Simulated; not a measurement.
# U-wB97X/STO-3G run of AlF2 (SMILES [F][Al][F])

What is the electronic atomisation energy of AlF2 at U-wB97X/STO-3G? 

The calculation is run with an electronic-structure code.

37 further runs of the same task are left out: 1 that didn't finish, 36 set aside as unsound or not needed.

## (1) Starting point

AlF2: 3 atoms, total charge 0, spin state doublet. SMILES: `[F][Al][F]`. Geometry: relaxed at PBE0-D4/def2-TZVP.

Bond lengths: F1–Al2 1.647 Å, Al2–F3 1.647 Å. Angles: F1–Al2–F3 119.7°.

## (2) The energy at U-wB97X/STO-3G

Input file in.yaml:

```yaml
crystal:
  periodic: [false, false, false]
  atoms:
    - {symbol: F, position_ang: [0.533000, -1.361200, 0.136400]}
    - {symbol: Al, position_ang: [0.388700, 0.275400, 0.245200]}
    - {symbol: F, position_ang: [-0.932500, 1.021000, -0.394800]}
basis:
  gaussian: {orbitals: STO-3G}
magnetization: {spin_polarized: true, initial_magnetization: 1}
hamiltonian: {xc: {name: wB97X}}
accuracy: high
```

Started as:

```console
$ dft run in.yaml --threads 1 --pin off --max-ram 2610MiB --events-out events.jsonl --progress --plain --runs-dir runs
```

Log:

```text
Warning: RAYON_NUM_THREADS=1 ignored (pool sized by the plan → 1); use --threads N
Functional definition: wB97X
  name "wB97X"
  parameter omega = 0.3/bohr
  parameter cx = 0.157706
  parameter cx1 = 0.726479
  parameter cx2 = 1.04760
  parameter cx3 = -5.70635
  parameter cx4 = 13.2794
  parameter css1 = -4.33879
  parameter css2 = 18.2308
  parameter css3 = -31.7430
  parameter css4 = 17.2901
  parameter cos1 = 2.37031
  parameter cos2 = -11.3995
  parameter cos3 = 6.58405
  parameter cos4 = -3.78132
  exchange = spin_sum(e_x_unif_sr(omega)*poly(b97_u_x, 1 - cx, cx1, cx2, cx3, cx4)) + cx*exact_x_sr(omega)
      + exact_x_lr(omega)
  correlation = spin_sum(e_c_pw_same_spin*poly(b97_u_same, 1, css1, css2, css3, css4))
      + integral(e_c_pw_opposite_spin*poly(b97_u_opposite, 1, cos1, cos2, cos3, cos4))
332 factors; integrals over basis functions are off by at most 2.8e-8 eV
125 factors; integrals over basis functions are off by at most 7.9e-10 eV
mean field evaluation 1: about -11867.6241 eV, gradient 1.9e1 eV
mean field evaluation 2: about -11869.4568 eV, gradient 1.6e1 eV
mean field evaluation 4: about -11871.0912 eV, gradient 2.9e-1 eV
mean field evaluation 8: about -11871.0865 eV, gradient 5.5e-3 eV
mean field evaluation 16: about -11871.0865 eV, gradient 1.1e-6 eV
mean field -11871.08645629 eV, -436.2543807571 hartree, gradient 3.9e-8 eV, S^2 0.753265; 0 other end points of the search recorded, 0 dependent functions left out
reference -11871.08645527 eV, -436.2543807196 hartree; 16, 15 occupied and 3, 4 virtual orbitals, 332 factors
Total energy: -11871.08645527 eV, -436.2543807196 hartree
```

Run time: 7.5 s. Hardware: 1 thread of Arm Neoverse V1, shared host; peak memory 0.36 GiB.

## (3) The Al atom, same level

Input file run.yaml:

```yaml
crystal:
  periodic: [false, false, false]
  atoms:
    - {symbol: Al, position_ang: [0.000000, 0.000000, 0.000000]}
basis:
  gaussian: {orbitals: STO-3G}
magnetization: {spin_polarized: true, initial_magnetization: 1}
hamiltonian: {xc: {name: wB97X}}
accuracy: high
```

Run the same way, it converges to -239.31015 Eh (log not shown).

## (4) The F atom at the same level

Input file molecule.yaml:

```yaml
crystal:
  periodic: [false, false, false]
  atoms:
    - symbol: F
      position_ang: [0.000000, 0.000000, 0.000000]
basis:
  gaussian:
    orbitals: STO-3G
magnetization:
  spin_polarized: true
  initial_magnetization: 1
hamiltonian:
  xc: {name: wB97X}
accuracy: high
```

Started as:

```console
$ dft run molecule.yaml --threads 1 --pin off --max-ram 2610MiB --events-out events.jsonl --progress --plain --runs-dir runs
```

Log:

```text
Warning: RAYON_NUM_THREADS=1 ignored (pool sized by the plan → 1); use --threads N
[... 17 set-up lines as earlier in the session ...]
      + exact_x_lr(omega)
[... 1 set-up line as earlier in the session ...]
      + integral(e_c_pw_opposite_spin*poly(b97_u_opposite, 1, cos1, cos2, cos3, cos4))
15 factors; integrals over basis functions are off by at most 1.2e-9 eV
14 factors; integrals over basis functions are off by at most 9.1e-10 eV
mean field evaluation 1: about -2674.1387 eV, gradient 1.1e-10 eV
mean field evaluation 2: about -2674.1390 eV, gradient 3.6e-10 eV
mean field -2674.13901820 eV, -98.2727963222 hartree, gradient 0.0e0 eV, S^2 0.750000; 0 other end points of the search recorded, 0 dependent functions left out
reference -2674.13901798 eV, -98.2727963143 hartree; 5, 4 occupied and 0, 1 virtual orbitals, 15 factors
Total energy: -2674.13901798 eV, -98.2727963143 hartree
```

It took 0.72 s on 1 thread of Arm Neoverse V1, shared host; peak memory 0.13 GiB.

## (5) Results

At U-wB97X/STO-3G:

| quantity | value |
| --- | --- |
| molecule: total energy | -436.25438 Eh |
| molecule: ⟨S²⟩ | 0.753 |
| Al atom: total energy | -239.31015 Eh |
| Al atom: ⟨S²⟩ | 0.750 |
| F atom: total energy | -98.27280 Eh |
| F atom: ⟨S²⟩ | 0.750 |
| electronic atomisation energy | 10.848 eV |

What this shows: Taking the molecule apart into free atoms costs 10.85 eV (1047 kJ/mol), before zero-point energy and without spin-orbit coupling. In a minimal basis such a difference can be off by several eV, whatever the method.
